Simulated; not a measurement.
Run this with the program, Python API and show what comes out.

Contents of `c2h7albf.xyz`:
```text
12

C    -1.10570    0.70050   -0.39720
C    -0.03890   -0.29780   -0.39580
Al    0.08210   -1.17170    1.38520
B     1.44050    0.37470   -0.77730
F     1.90390    1.44520   -0.00470
H    -0.96320    1.56200    0.33710
H    -2.09840    0.26290   -0.16760
H    -1.20030    1.22310   -1.42370
H    -0.26210   -1.07060   -1.09550
H     1.21480   -2.30580    1.66470
H    -0.88690   -0.75010    2.59780
H     1.99130   -0.02760   -1.68900
```

Script `bde_c2h7albf.py`:
```python
# -*- coding: utf-8 -*-
"""X-H bond energies of C2H7AlBF without relaxation."""

import dft as az


def total_energy(molecule, charge=0, unpaired=0):
    calc = (
        molecule.calculation()
        .basis(gaussian="def2-SVP")
        .functional("HF")
    )
    if charge:
        calc = calc.charge(charge)
    if unpaired:
        calc = calc.spin("collinear", total=unpaired)
    report = calc.run(threads=1, pin="off").report
    if report["published_state_doubts"]:
        print("  doubts:", report["published_state_doubts"])
    return report["free_energy_ev"]

def without(molecule, index):
    rest = az.Crystal.molecule()
    for i, site in enumerate(molecule.cartesian_sites):
        if i != index:
            rest = rest.atom(site.symbol, site.position_ang)
    return rest

geometry = az.Crystal.molecule_from_extxyz("c2h7albf.xyz")

whole = total_energy(geometry, 0)
hydrogen = total_energy(az.Crystal.molecule().atom("H", (0, 0, 0)), 0, 1)
print(f"E(molecule) = {whole:.5f} eV, E(H) = {hydrogen:.5f} eV")
for index in [7, 8, 10]:
    radical = total_energy(without(geometry, index), 0, 1)
    print(f"H{index}: homolysis {23.060548 * (radical + hydrogen - whole):.1f} kcal/mol")
```

```console
$ python bde_c2h7albf.py
E(molecule) = -12126.49453 eV, E(H) = -13.58606 eV
H7: homolysis 81.1 kcal/mol
H8: homolysis 83.0 kcal/mol
H10: homolysis 68.3 kcal/mol
```

What to keep in mind:
- Total energies depend on the basis set; only differences at equal settings carry meaning.
- The geometry is a force-field or estimated start, not a minimum of this method, and the basis set is short of its limit. All parts are taken at fixed geometry, without zero-point energy.
- Hartree-Fock leaves correlation out, so bond, atomisation and ionisation energies come out well too low.
- Timing: 7.9 s on 1 thread of Arm Neoverse V1, on a shared host, peak memory 0.28 GiB.
